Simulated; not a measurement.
This script drives the DFT code, driven from Python.

`clgeh2s_basis.py`:
```python
"""Basis-set convergence for ClGeH2S."""

import warnings

import dft as az
from ase import Atoms


def main() -> None:
    warnings.simplefilter("ignore", az.DeckWarning)

    atoms = Atoms(["S", "Ge", "Cl", "H", "H"], positions=[
        (-1.4636, 0.5078, 0.2406),
        (0.4284, -0.5141, 0.3703),
        (1.663, 0.0731, -1.3016),
        (-1.7073, 0.0074, -1.0393),
        (1.1294, -0.1478, 1.6885),
    ])
    mol = az.Crystal.molecule_from_ase(atoms)

    calc = (
        mol.calculation()
        .functional("b3lyp")
        .spin("collinear", total=1)
    )

    energies = {}
    for basis in ["cc-pVDZ", "cc-pVTZ"]:
        r = calc.basis(gaussian=basis).run(threads=1).report
        size = r["n_frozen"] + r["n_occupied"][0] + r["n_virtual"][0]
        energies[basis] = (r["reference_energy_ev"] / 27.211386246, r["free_energy_ev"] / 27.211386246)
        print(f"{basis:14s} {size:4d} orbitals  reference {energies[basis][0]:14.6f} Ha  total {energies[basis][1]:14.6f} Ha")

    last = energies["cc-pVTZ"][1]
    for basis, (_, total) in energies.items():
        print(f"{basis:14s} lies {27.211386 * (total - last):9.4f} eV above cc-pVTZ")


if __name__ == "__main__":
    main()
```

It is started by `python clgeh2s_basis.py`. Estimate its wall time and peak memory on 1 thread of Intel(R) Xeon(R) Platinum 8259CL CPU @ 2.50GHz (Skylake/Cascade Lake), with other jobs on the host.

It took about 18 s, with a peak of 0.52 GiB, for 2 runs of the engine.

```console
$ python clgeh2s_basis.py
cc-pVDZ          73 orbitals  reference   -2936.676100 Ha  total   -2936.676100 Ha
cc-pVTZ         139 orbitals  reference   -2936.784532 Ha  total   -2936.784532 Ha
cc-pVDZ        lies    2.9506 eV above cc-pVTZ
cc-pVTZ        lies    0.0000 eV above cc-pVTZ
```

Against cc-pVDZ: cc-pVTZ -108.4 mHa. The last step alone is -108.43 mHa. From the first set to the last the time grows from 5.6 to 11.8 s.

The drop along the ladder measures the basis error, and is no property of the molecule. The geometry is a force-field or estimated start, not a minimum of this method, and the last set is no limit. Much of the fall in a total is atomic energy, which cancels in bond and reaction energies. The run takes the species as open-shell (spin multiplicity 2), which needn't be its ground state. b3lyp holds the VWN-RPA fit, as in Gaussian; the form of ORCA and Turbomole is b3lyp5. For Al to Cl the sets with a tight d function, cc-pV(X+d)Z, are usual.
